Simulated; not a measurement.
# BeB2P4: a trial structure relaxed, part 3 of 3

Aim: relax BeB2P4 from this start, K2NiF4 type (I4/mmm, No. 139), and see where it ends.

DFT PBE, scalar-relativistic, plane waves, PAW.

## Step 4: Full relaxation

File input.yaml:

```yaml
crystal:
  lattice:
    - [-2.0971901796, 2.0971901796, 5.6301299149]
    - [2.0971901796, -2.0971901796, 5.6301299149]
    - [2.0971901796, 2.0971901796, -5.6301299149]
  atoms:
    - { symbol: Be, position: [0.0, 0.0, 0.0] }
    - { symbol: B, position: [0.4273739892, 0.4273739892, 0.0] }
    - { symbol: B, position: [0.5726260108, 0.5726260108, 0.0] }
    - { symbol: P, position: [0.5, 0.0, 0.5] }
    - { symbol: P, position: [0.0, 0.5, 0.5] }
    - { symbol: P, position: [0.2601554133, 0.2601554133, 0.0] }
    - { symbol: P, position: [0.7398445867, 0.7398445867, 0.0] }
basis:
  ecutwfc: 420
kpoints:
  mp_grid: { grid: [12, 12, 12] }
hamiltonian:
  xc: pbe
scf:
  occupations: { method: gaussian, width: 0.1 }
output:
  forces: true
  stress: true
  eigenvalues: true
relax:
  adjacent_minimum: "off"
  f_tol: 0.01
  max_steps: 80
  cell: { stress_tol: 0.05 }
```

Command:

```console
$ dft run input.yaml --threads 1 --pin off --max-ram 2560MiB --backend cpu --events-out ev --progress --plain --runs-dir out
```

The program printed:

```text
Warning: RAYON_NUM_THREADS=1 ignored (pool sized by the plan → 1); use --threads N
basis.fft_grid_basis auto: the FFT boxes are laid along the combinations [[1, 0, 1], [0, 1, 1], [0, 0, 1]] of the cell's own vectors, 4.194, 4.194 and 6.364 Å long. The dense box has 30×30×45 points. Along the cell's own vectors, as sized, it would have 45×45×45, 2.25 times as many. Of the 16 symmetry operations that the crystal satisfies within crystal.symmetry.tolerance (time reversal apart; of a slab, those that keep its plane) the dense box along the cell's own vectors carries 16, and the one as laid loses 12 of those. basis.fft_grid_basis: typed keeps the cell's own vectors: state it where this run's energies or levels are differenced outside the engine with another run's, or held beside a run that keeps those vectors.
[... 10 set-up lines as earlier in the session ...]
Crystal: 7 atoms, lattice volume = 99.050 Å³
Basis set: ecut = 420 eV, 1959 PW (Γ), FFT grids on a1+a3, a2+a3, a3, exchange–correlation on 60×60×90 points (8 copies of the dense FFT grid, shifted against one another)
Bands: 21, of which v1, the nominal top of the filled ones, is band 14 counted from 1 (13 counted from 0)
[... 1 set-up line as earlier in the session ...]
Space group: I4/mmm (ITA 139), of the structure as read, at distance tolerance 4.6e-5 Å
k-points: 163 of 1728
[... 10 set-up lines as earlier in the session ...]
SCF iter   1: F=—  HF=-3422.873240 eV  |F-HF|=—  |Δ(HF+E_count)|=         —  Δρ=5.36e-3  dr2=8.46e-2  ethr=1.77e-3  ⟨swp⟩=8.7  Hψ=23354  notcnv=0
preconditioner: auto → Kerker (q_TF=auto, 2.210 Å⁻¹)  [metal: Δε(μ)=0.003 eV  Ē_g=8.672 eV  σ=0.100 eV  W_gap=0.02  n_scr=14 (ndim 8)  ℏωp=19.7 eV  f_vac=0.000  D(μ)=4.10/eV (n_scr^D=32)]
SCF iter   2: F=—  HF=-3422.863960 eV  |F-HF|=—  |Δ(HF+E_count)|=   9.28e-3  Δρ=3.09e-3  dr2=3.37e-2  ethr=3.02e-4  ⟨swp⟩=1.0  Hψ=4730  notcnv=0  defer=3
SCF iter   3: F=—  HF=-3422.858455 eV  |F-HF|=—  |Δ(HF+E_count)|=   5.51e-3  Δρ=6.25e-4  dr2=4.01e-4  ethr=1.20e-4  ⟨swp⟩=2.3  Hψ=5100  notcnv=0  defer=3
SCF iter   4: F=—  HF=-3422.858386 eV  |F-HF|=—  |Δ(HF+E_count)|=   6.89e-5  Δρ=2.44e-4  dr2=6.83e-5  ethr=1.43e-6  ⟨swp⟩=2.5  Hψ=5380  notcnv=0  defer=3
SCF iter   5: F=—  HF=-3422.858353 eV  |F-HF|=—  |Δ(HF+E_count)|=   3.24e-5  Δρ=5.30e-5  dr2=5.02e-6  ethr=2.44e-7  ⟨swp⟩=2.3  Hψ=5476  notcnv=0  defer=4
SCF iter   6: F=—  HF=-3422.858354 eV  |F-HF|=—  |Δ(HF+E_count)|=   1.01e-6  Δρ=1.37e-5  dr2=4.20e-7  ethr=1.79e-8  ⟨swp⟩=2.4  Hψ=5178  notcnv=0  defer=4
SCF iter   7: F=-3422.858354 eV  HF=-3422.858354 eV  |F-HF|=1.34e-9  |Δ(HF+E_count)|=   1.46e-9  Δρ=2.79e-6  dr2=1.14e-8  ethr=3.57e-10  ⟨swp⟩=10.9  Hψ=18587  notcnv=0
SCF 1 converged in 7 iterations: F = -3422.858354 eV  dr2 = 1.14e-8
relax step   1: F+E_penalty+E_count = -3422.85835425 eV  Δ(F+E_penalty+E_count) = +0.000e0 eV  max|allowed force component| = 6.989e-1 eV/Å  Δτ_max = 0.0000 Å  P = -0.055 GPa  Ω = 99.050 Å³  (7 SCF iters, dr2 threshold 1.00e-7 eV, accepted)
Crystal: 7 atoms, lattice volume = 100.251 Å³
Basis set: ecut = 420 eV, 1967 PW (Γ), FFT grids on a1+a3, a2+a3, a3, exchange–correlation on 60×60×90 points (8 copies of the dense FFT grid, shifted against one another)
[... 2 set-up lines as earlier in the session ...]
iter 1 solved again at ethr=4.77e-5 eV; its pass at ethr=3.10e-3 eV (dr2=1.33e-2 eV) is discarded
SCF iter   1: F=—  HF=-3422.884207 eV  |F-HF|=—  |Δ(HF+E_count)|=         —  Δρ=3.43e-3  dr2=1.32e-2  ethr=4.77e-5  ⟨swp⟩=1.3  Hψ=23220  notcnv=0
preconditioner: auto → Kerker (q_TF=auto, 2.206 Å⁻¹)  [metal: Δε(μ)=0.012 eV  Ē_g=8.663 eV  σ=0.100 eV  W_gap=0.07  n_scr=16 (ndim 8)  ℏωp=19.6 eV  f_vac=0.000  D(μ)=2.76/eV (n_scr^D=24)]
SCF iter   2: F=—  HF=-3422.881680 eV  |F-HF|=—  |Δ(HF+E_count)|=   2.53e-3  Δρ=1.94e-3  dr2=4.36e-3  ethr=4.73e-5  ⟨swp⟩=1.2  Hψ=3459  notcnv=0
SCF iter   3: F=—  HF=-3422.880477 eV  |F-HF|=—  |Δ(HF+E_count)|=   1.20e-3  Δρ=2.01e-4  dr2=5.95e-5  ethr=1.56e-5  ⟨swp⟩=2.3  Hψ=5694  notcnv=0
SCF iter   4: F=—  HF=-3422.880430 eV  |F-HF|=—  |Δ(HF+E_count)|=   4.68e-5  Δρ=4.97e-5  dr2=3.83e-6  ethr=2.12e-7  ⟨swp⟩=2.5  Hψ=5468  notcnv=0
iter 5 did not close the SCF: its close was put off for the readings that it lacked (scf_convergence_deferred on its scf_iter line)
SCF iter   5: F=-3422.880431 eV  HF=-3422.880431 eV  |F-HF|=9.47e-8  |Δ(HF+E_count)|=   7.67e-7  Δρ=1.21e-5  dr2=1.56e-7  ethr=1.37e-8  ⟨swp⟩=2.1  Hψ=5536  notcnv=0
SCF iter   6: F=-3422.880431 eV  HF=-3422.880431 eV  |F-HF|=4.48e-9  |Δ(HF+E_count)|=   1.13e-7  Δρ=2.28e-6  dr2=6.82e-9  ethr=5.59e-10  ⟨swp⟩=4.3  Hψ=16490  notcnv=0
SCF 2 converged in 6 iterations: F = -3422.880431 eV  dr2 = 6.82e-9
relax step   2: F+E_penalty+E_count = -3422.88043088 eV  Δ(F+E_penalty+E_count) = -2.208e-2 eV  max|allowed force component| = 3.642e-1 eV/Å  Δτ_max = 0.0451 Å  P = -0.201 GPa  Ω = 100.251 Å³  energy of the carried Pulay correction = -4.772e-4 eV  (6 SCF iters, dr2 threshold 7.00e-7 eV, accepted)
Crystal: 7 atoms, lattice volume = 99.375 Å³
Basis set: ecut = 420 eV, 1943 PW (Γ), FFT grids on a1+a3, a2+a3, a3, exchange–correlation on 60×60×90 points (8 copies of the dense FFT grid, shifted against one another)
iter 1 solved again at ethr=3.40e-5 eV; its pass at ethr=3.10e-3 eV (dr2=9.51e-3 eV) is discarded
SCF iter   1: F=—  HF=-3422.897540 eV  |F-HF|=—  |Δ(HF+E_count)|=         —  Δρ=2.94e-3  dr2=9.05e-3  ethr=3.40e-5  ⟨swp⟩=2.2  Hψ=21448  notcnv=0
preconditioner: auto → Kerker (q_TF=auto, 2.209 Å⁻¹)  [metal: Δε(μ)=0.018 eV  Ē_g=8.679 eV  σ=0.100 eV  W_gap=0.10  n_scr=16 (ndim 8)  ℏωp=19.7 eV  f_vac=0.000  D(μ)=2.55/eV (n_scr^D=14)]
SCF iter   2: F=—  HF=-3422.895581 eV  |F-HF|=—  |Δ(HF+E_count)|=   1.96e-3  Δρ=1.56e-3  dr2=2.50e-3  ethr=3.23e-5  ⟨swp⟩=1.1  Hψ=3433  notcnv=0
SCF iter   3: F=—  HF=-3422.894821 eV  |F-HF|=—  |Δ(HF+E_count)|=   7.60e-4  Δρ=1.15e-4  dr2=1.51e-5  ethr=8.93e-6  ⟨swp⟩=2.3  Hψ=5383  notcnv=0
SCF iter   4: F=—  HF=-3422.894777 eV  |F-HF|=—  |Δ(HF+E_count)|=   4.43e-5  Δρ=3.37e-5  dr2=1.81e-6  ethr=5.38e-8  ⟨swp⟩=2.2  Hψ=5594  notcnv=0
iter 5 did not close the SCF: its close was put off for the readings that it lacked (scf_convergence_deferred on its scf_iter line)
SCF iter   5: F=-3422.894777 eV  HF=-3422.894777 eV  |F-HF|=4.75e-9  |Δ(HF+E_count)|=   2.61e-7  Δρ=8.78e-6  dr2=1.39e-7  ethr=6.46e-9  ⟨swp⟩=2.1  Hψ=5496  notcnv=0
SCF iter   6: F=-3422.894777 eV  HF=-3422.894777 eV  |F-HF|=1.18e-9  |Δ(HF+E_count)|=   3.97e-8  Δρ=1.52e-6  dr2=3.27e-9  ethr=4.96e-10  ⟨swp⟩=4.2  Hψ=16557  notcnv=0
SCF 3 converged in 6 iterations: F = -3422.894777 eV  dr2 = 3.27e-9
relax step   3: F+E_penalty+E_count = -3422.89477708 eV  Δ(F+E_penalty+E_count) = -1.435e-2 eV  max|allowed force component| = 6.371e-2 eV/Å  Δτ_max = 0.0256 Å  P = -0.268 GPa  Ω = 99.375 Å³  energy of the carried Pulay correction = -1.296e-4 eV  (6 SCF iters, dr2 threshold 7.00e-7 eV, accepted)
Crystal: 7 atoms, lattice volume = 99.109 Å³
Basis set: ecut = 420 eV, 1927 PW (Γ), FFT grids on a1+a3, a2+a3, a3, exchange–correlation on 60×60×90 points (8 copies of the dense FFT grid, shifted against one another)
iter 1 solved again at ethr=1.03e-6 eV; its pass at ethr=3.10e-3 eV (dr2=2.88e-4 eV) is discarded
SCF iter   1: F=—  HF=-3422.895772 eV  |F-HF|=—  |Δ(HF+E_count)|=         —  Δρ=3.65e-4  dr2=3.13e-4  ethr=1.03e-6  ⟨swp⟩=2.7  Hψ=21173  notcnv=0
preconditioner: auto → Kerker (q_TF=auto, 2.210 Å⁻¹)  [metal: Δε(μ)=0.022 eV  Ē_g=8.689 eV  σ=0.100 eV  W_gap=0.12  n_scr=16 (ndim 8)  ℏωp=19.7 eV  f_vac=0.000  D(μ)=2.45/eV (n_scr^D=10)]
SCF iter   2: F=—  HF=-3422.895685 eV  |F-HF|=—  |Δ(HF+E_count)|=   8.71e-5  Δρ=2.06e-4  dr2=1.11e-4  ethr=1.03e-6  ⟨swp⟩=1.0  Hψ=3423  notcnv=0
SCF iter   3: F=—  HF=-3422.895663 eV  |F-HF|=—  |Δ(HF+E_count)|=   2.20e-5  Δρ=2.74e-5  dr2=2.09e-6  ethr=3.95e-7  ⟨swp⟩=2.0  Hψ=4888  notcnv=0
iter 4 did not close the SCF: its close was put off for the readings that it lacked (scf_convergence_deferred on its scf_iter line)
SCF iter   4: F=-3422.895663 eV  HF=-3422.895663 eV  |F-HF|=1.15e-9  |Δ(HF+E_count)|=   1.98e-7  Δρ=7.16e-6  dr2=6.28e-8  ethr=7.46e-9  ⟨swp⟩=2.2  Hψ=5630  notcnv=0
iter 5 did not close the SCF: its close was put off for the readings that it lacked (scf_convergence_deferred on its scf_iter line)
SCF iter   5: F=-3422.895663 eV  HF=-3422.895663 eV  |F-HF|=1.73e-9  |Δ(HF+E_count)|=   1.25e-8  Δρ=1.73e-6  dr2=4.04e-9  ethr=2.24e-10  ⟨swp⟩=2.3  Hψ=5615  notcnv=0
SCF iter   6: F=-3422.895663 eV  HF=-3422.895663 eV  |F-HF|=8.46e-11  |Δ(HF+E_count)|=   2.29e-9  Δρ=3.65e-7  dr2=1.63e-10  ethr=1.44e-11  ⟨swp⟩=3.0  Hψ=13821  notcnv=0
SCF 4 converged in 6 iterations: F = -3422.895663 eV  dr2 = 1.63e-10
relax step   4: F+E_penalty+E_count = -3422.89566256 eV  Δ(F+E_penalty+E_count) = -8.855e-4 eV  max|allowed force component| = 6.737e-2 eV/Å  Δτ_max = 0.0032 Å  P = -0.128 GPa  Ω = 99.109 Å³  energy of the carried Pulay correction = -2.377e-5 eV  (6 SCF iters, dr2 threshold 6.50e-7 eV, accepted)
Crystal: 7 atoms, lattice volume = 98.956 Å³
iter 1 solved again at ethr=1.07e-6 eV; its pass at ethr=3.10e-3 eV (dr2=2.98e-4 eV) is discarded
SCF iter   1: F=—  HF=-3422.896069 eV  |F-HF|=—  |Δ(HF+E_count)|=         —  Δρ=3.23e-4  dr2=3.17e-4  ethr=1.07e-6  ⟨swp⟩=1.9  Hψ=19128  notcnv=0
preconditioner: auto → Kerker (q_TF=auto, 2.211 Å⁻¹)  [metal: Δε(μ)=0.022 eV  Ē_g=8.696 eV  σ=0.100 eV  W_gap=0.12  n_scr=16 (ndim 8)  ℏωp=19.8 eV  f_vac=0.000  D(μ)=2.42/eV (n_scr^D=10)]
SCF iter   2: F=—  HF=-3422.896027 eV  |F-HF|=—  |Δ(HF+E_count)|=   4.25e-5  Δρ=1.82e-4  dr2=1.12e-4  ethr=1.07e-6  ⟨swp⟩=1.0  Hψ=3423  notcnv=0
SCF iter   3: F=—  HF=-3422.895956 eV  |F-HF|=—  |Δ(HF+E_count)|=   7.09e-5  Δρ=2.38e-5  dr2=1.18e-6  ethr=4.01e-7  ⟨swp⟩=2.3  Hψ=5358  notcnv=0
iter 4 did not close the SCF: its close was put off for the readings that it lacked (scf_convergence_deferred on its scf_iter line)
SCF iter   4: F=-3422.895956 eV  HF=-3422.895956 eV  |F-HF|=1.88e-8  |Δ(HF+E_count)|=   1.70e-7  Δρ=5.43e-6  dr2=6.26e-8  ethr=4.22e-9  ⟨swp⟩=2.0  Hψ=5524  notcnv=0
iter 5 did not close the SCF: its close was put off for the readings that it lacked (scf_convergence_deferred on its scf_iter line)
SCF iter   5: F=-3422.895956 eV  HF=-3422.895956 eV  |F-HF|=1.31e-9  |Δ(HF+E_count)|=   1.03e-9  Δρ=1.73e-6  dr2=3.66e-9  ethr=2.24e-10  ⟨swp⟩=2.0  Hψ=5700  notcnv=0
SCF iter   6: F=-3422.895956 eV  HF=-3422.895956 eV  |F-HF|=5.41e-11  |Δ(HF+E_count)|=   1.73e-9  Δρ=2.70e-7  dr2=8.94e-11  ethr=1.31e-11  ⟨swp⟩=2.6  Hψ=13419  notcnv=0
SCF 5 converged in 6 iterations: F = -3422.895956 eV  dr2 = 8.94e-11
relax step   5: F+E_penalty+E_count = -3422.89595562 eV  Δ(F+E_penalty+E_count) = -2.931e-4 eV  max|allowed force component| = 8.966e-3 eV/Å  Δτ_max = 0.0014 Å  P = -0.024 GPa  Ω = 98.956 Å³  energy of the carried Pulay correction = +3.764e-5 eV  (6 SCF iters, dr2 threshold 2.84e-7 eV, accepted)
Initial wavefunctions: pseudopotential atomic-orbital guess (no wavefunctions were taken with the density)
iter 1 solved again at ethr=2.63e-6 eV; its pass at ethr=3.10e-3 eV (dr2=7.38e-4 eV) is discarded
SCF iter   1: F=—  HF=-3422.896320 eV  |F-HF|=—  |Δ(HF+E_count)|=         —  Δρ=4.26e-5  dr2=1.72e-7  ethr=2.63e-6  ⟨swp⟩=3.0  Hψ=31101  notcnv=0
eigensolver tolerance schedule: the retry pair's looser diagonalisation over-reported the residual by 4275.71 of it (diagonalisation noise at an unbounded share of the residual, at the tolerance the schedule requests for it); recorded, not acted on — ethr = c·dr2/N_el stays at c = 1.0e-1
preconditioner: auto → Kerker (q_TF=auto, 2.211 Å⁻¹)  [metal: Δε(μ)=0.022 eV  Ē_g=8.695 eV  σ=0.100 eV  W_gap=0.12  n_scr=16 (ndim 8)  ℏωp=19.8 eV  f_vac=0.000  D(μ)=2.39/eV (n_scr^D=10)]
SCF iter   2: F=—  HF=-3422.896278 eV  |F-HF|=—  |Δ(HF+E_count)|=   4.20e-5  Δρ=2.25e-5  dr2=4.85e-8  ethr=6.16e-10  ⟨swp⟩=2.9  Hψ=6967  notcnv=0
SCF iter   3: F=—  HF=-3422.896279 eV  |F-HF|=—  |Δ(HF+E_count)|=   3.03e-7  Δρ=1.36e-6  dr2=7.77e-10  ethr=1.73e-10  ⟨swp⟩=2.0  Hψ=5698  notcnv=0
SCF iter   4: F=—  HF=-3422.896279 eV  |F-HF|=—  |Δ(HF+E_count)|=  3.86e-10  Δρ=4.45e-7  dr2=1.44e-10  ethr=2.78e-12  ⟨swp⟩=2.2  Hψ=5587  notcnv=0
iter 5 did not close the SCF: its close was put off for the readings that it lacked (scf_convergence_deferred on its scf_iter line)
SCF iter   5: F=-3422.896279 eV  HF=-3422.896279 eV  |F-HF|=1.82e-12  |Δ(HF+E_count)|=  9.09e-13  Δρ=7.52e-8  dr2=4.71e-12  ethr=1.00e-12  ⟨swp⟩=2.0  Hψ=5284  notcnv=0
SCF iter   6: F=-3422.896279 eV  HF=-3422.896279 eV  |F-HF|=0.00e0  |Δ(HF+E_count)|=  1.82e-12  Δρ=2.27e-8  dr2=5.40e-13  ethr=1.00e-12  ⟨swp⟩=4.2  Hψ=14536  notcnv=0
SCF 6 converged in 6 iterations: F = -3422.896279 eV  dr2 = 5.40e-13
relax step   6: F+E_penalty+E_count = -3422.89627870 eV  Δ(F+E_penalty+E_count) = -3.231e-4 eV  max|allowed force component| = 8.758e-3 eV/Å  Δτ_max = 0.0000 Å  P = -0.019 GPa  Ω = 98.956 Å³  stress off target by 3.49e-2 GPa  SCF on the basis re-selected at this cell (its energy is not comparable with the rows above)  (6 SCF iters)
basis re-selected at this cell: Δ(F+E_penalty+E_count) = -3.231e-4 eV, ΔP = +0.005 GPa vs the last step (what re-selecting the basis moved, of the pressure what is left beyond the Pulay correction that the steps carried, after the strain that the cell walked since its last selection, with what the two solves' SCF thresholds leave and, on support functions, any second-order correction that the steps lacked; it is no measure of the basis error at this ecutwfc). This SCF's stress stands 3.49e-2 GPa from its target on what of the cell is left free (relax.cell.stress_tol is 5.00e-2 GPa) and its largest allowed force component is 8.76e-3 eV/Å (relax.f_tol is 1.00e-2 eV/Å): within both
SCF converged after 6 iterations
Free energy (F): -3422.896279 eV
Harris-Foulkes:  -3422.896279 eV  (|F-HF|=0.00e0)
Internal energy: -3422.884308 eV  (E = F + TS)
E sigma→0 (E₀):  -3422.890293 eV
Entropy (-TS):   -0.011971 eV (-1.710 meV/atom)
Fermi energy:    7.177122 eV
--- Per-component energies (eV) ---
  E_band       = 41.809453
  E_kinetic    = 390.340114
  E_local      = -323.130454  (includes V_loc(G=0)·N_el)
  E_nonlocal   = 164.712034
  E_hartree    = 90.858762
  E_xc         = -325.967077
  E_vxc        = -335.046238  (∫ρ·V_xc dr)
  E_paw        = -2493.907871  (= ΣΔE_a)
  E_vpaw       = -36.783530  (= ΣTr[D̂ρ^β])
  E_aug_tail   = 0.000009  (compensation charges beyond the density's cutoff)
  E_ewald      = -925.789824
  E_smearing   = -0.011971  (= −TS)
  E_closure    = 0.000000  (closes the sum)
  Σ components = -3422.896279   (vs F -3422.896279, Δ=0.00e0)
--- Forces (eV/Å), atoms counted from 1 ---
  atom   1  Be     0.00000000     0.00000000     0.00000000
  atom   2  B      0.00000000     0.00000000    -0.00875759
  atom   3  B     -0.00000000     0.00000000     0.00875759
  atom   4  P      0.00000000     0.00000000     0.00000000
  atom   5  P      0.00000000    -0.00000000    -0.00000000
  atom   6  P      0.00000000     0.00000000     0.00592804
  atom   7  P      0.00000000    -0.00000000    -0.00592804
  max |Σ_I F_I| component: 2.60e-18 eV/Å
--- Stress (GPa, compression-positive) ---
       -0.034926      -0.000000      -0.000000
       -0.000000      -0.034926       0.000000
       -0.000000       0.000000       0.014291
  P = ⅓ Tr σ = -0.0185 GPa (-0.185 kbar)
--- Band table (eV; the first three rows and the last of 163) ---
  k-point 0: bands = ["-7.5832", "-4.0329", "-2.2843", "-0.6593", "0.3206", "0.3206", "1.3099", "1.7963", "4.3252", "4.3252", "4.5443", "5.9476", "5.9476", "7.1596", "7.6089", "9.9105", "9.9105", "10.3018", "10.3018", "11.2097", "12.0563"]
  k-point 1: bands = ["-7.4890", "-3.9522", "-2.3302", "-1.4611", "-0.2022", "1.1989", "1.3189", "2.4250", "4.0435", "4.4608", "4.7518", "5.3462", "6.0574", "7.2930", "7.4482", "9.6200", "9.7605", "10.0064", "10.3411", "11.5082", "12.1387"]
  k-point 2: bands = ["-7.2087", "-3.7196", "-2.4738", "-2.4126", "-1.0160", "1.0962", "2.8512", "3.2618", "3.4657", "4.0278", "4.6372", "5.7694", "6.3895", "7.0145", "7.3046", "8.2057", "9.5971", "10.4409", "10.5919", "11.7941", "12.3394"]
  k-point 162: bands = ["-7.3981", "-4.9355", "-1.4231", "-0.6749", "0.2227", "0.2227", "2.0156", "2.4406", "3.9492", "5.0022", "5.1235", "5.1235", "6.1368", "6.1368", "7.4328", "7.4328", "7.5341", "11.0457", "11.0457", "11.6983", "11.9090"]
--- Relaxed structure (5 steps of the walk, 5 accepted, 1 SCFs on fresh bases) ---
  F+E_penalty+E_count = -3422.89627870 eV   max|allowed force component| = 8.758e-3 eV/Å   (the final SCF, on the basis selected at the relaxed cell)
  cell:  # Å, volume = 98.9558 Å³
    - [-2.076288084972937, 2.076288084972937, 5.738599482309997]
    - [2.076288084972937, -2.076288084972937, 5.738599482309997]
    - [2.076288084972937, 2.076288084972937, -5.738599482309997]
  atoms:
    - { symbol: Be, position: [3.19118370799625e-19, 3.191183707996281e-19, 2.691930220811483e-33] }
    - { symbol: B, position: [0.4263268850914709, 0.4263268850914709, -1.0632476808737468e-33] }
    - { symbol: B, position: [0.5736731149085292, 0.5736731149085292, -1.0769414907320632e-33] }
    - { symbol: P, position: [0.49999999999999994, 3.191183707996259e-19, 0.49999999999999994] }
    - { symbol: P, position: [3.191183707996253e-19, 0.49999999999999994, 0.49999999999999994] }
    - { symbol: P, position: [0.2614718957360015, 0.2614718957360015, -4.148507968665887e-34] }
    - { symbol: P, position: [0.7385281042639986, 0.7385281042639986, -4.712327118920582e-34] }
```

It took 2.8 min on 1 thread of Arm Neoverse V1, shared host; peak memory 0.57 GiB.

Relaxation path:

```csv
step,E - E(step 1) (eV/cell),largest force component (eV/Å),pressure (GPa),volume (Å³)
1,0.0000,0.6989,-0.06,99.05
2,-0.0221,0.3642,-0.20,100.25
3,-0.0364,0.0637,-0.27,99.37
4,-0.0373,0.0674,-0.13,99.11
5,-0.0376,0.0090,-0.02,98.96
6,-0.0379,0.0088,-0.02,98.96
```

Step 1 is the start. Step 6 repeats the geometry before it on a plane-wave basis chosen anew for that cell, so its energy need not be comparable with the rows above.

Lengths and angles in the start's conventional setting:

|  | before | after | change |
| --- | --- | --- | --- |
| a (Å) | 4.194 | 4.153 | -1.0 % |
| b (Å) | 4.194 | 4.153 | -1.0 % |
| c (Å) | 11.260 | 11.477 | +1.9 % |
| volume (Å³/atom) | 14.15 | 14.14 | -0.1 % |
| shortest distance (Å) | 1.636 | 1.691 | +3.4 % |
| space group (0.01 Å) | I4/mmm | I4/mmm | same |

Forces and stress were held to the start's 16 operations: a distortion of lower symmetry was not tested.

## Step 5: A run with other settings

File input.yaml:

```yaml
crystal:
  lattice:
    - [-2.076288085, 2.076288085, 5.7385994823]
    - [2.076288085, -2.076288085, 5.7385994823]
    - [2.076288085, 2.076288085, -5.7385994823]
  atoms:
    - { symbol: Be, position: [0.0, 0.0, 0.0] }
    - { symbol: B, position: [0.4263268851, 0.4263268851, 0.0] }
    - { symbol: B, position: [0.5736731149, 0.5736731149, 0.0] }
    - { symbol: P, position: [0.5, 0.0, 0.5] }
    - { symbol: P, position: [0.0, 0.5, 0.5] }
    - { symbol: P, position: [0.2614718957, 0.2614718957, 0.0] }
    - { symbol: P, position: [0.7385281043, 0.7385281043, 0.0] }
basis:
  ecutwfc: 420
kpoints:
  mp_grid: { grid: [12, 12, 12] }
hamiltonian:
  xc: pbe
scf:
  occupations: { method: gaussian, width: 0.1 }
  mixing_beta: 0.3
  max_iter: 75
output:
  forces: true
  eigenvalues: true
  stress: true
```

Command:

```console
$ dft run input.yaml --threads 1 --pin off --max-ram 2560MiB --backend cpu --events-out ev --progress --plain --runs-dir out
```

The program printed:

```text
Error: YAML parse error: error: line 22 column 3: unknown field `mixing_beta`, expected one of max_iter, algorithm, n_extra_bands, self_checks, convergence, lower_state_search, omitted_lower_state_checks, lower_solution_reach, mixing, occupations, eigensolver, initial_density, exx
  --> <input>:22:3
   |
20 | scf:
21 |   occupations: { method: gaussian, width: 0.1 }
22 |   mixing_beta: 0.3
   |   ^ unknown field `mixing_beta`, expected one of max_iter, algorithm, n_extra_bands, self_checks, convergence, lower_state_search, omitted_lower_state_checks, lower_solution_reach, mixing, occupations, eigensolver, initial_density, exx
23 |   max_iter: 75
24 | output:
   |
```

It took 0.02 s on 1 thread of Arm Neoverse V1, shared host; peak memory 0.021 GiB.

## Step 6: Reading the log

The program refused the input before any cycle. It says: «line 22 column 3: unknown field `mixing_beta`, expected one of max_iter, algorithm, n_extra_bands, self_checks, convergence, ...»

The suspect setting: scf.mixing_beta is 0.3. The input holds a keyword that this program doesn't have at that place; such names come from other codes or other sections.

What to do: delete scf.mixing_beta.

## Step 7: Results

The summary covers parts 1 to 3. Changes of volume or cell count from the first structure of part 1.

Formation energies count from the elements, computed with the same settings in runs not shown here.

```
                          quantity                                                                       value
               cell (conventional)  a = 4.153 Å, b = 4.153 Å, c = 11.477 Å, α = 90.00°, β = 90.00°, γ = 90.00°
                       space group                                                            I4/mmm (No. 139)
                            volume                                                               14.14 Å³/atom
                   gap on the mesh                                                                none (metal)
formation energy from the elements                                                              +0.628 eV/atom
```

**Reading.** The space group stayed I4/mmm, and from the first guess the volume went from 12.17 to 14.14 Å³/atom. The formation energy of +0.63 eV/atom is positive, so the elements lie lower than this structure; another structure of the compound can lie lower.
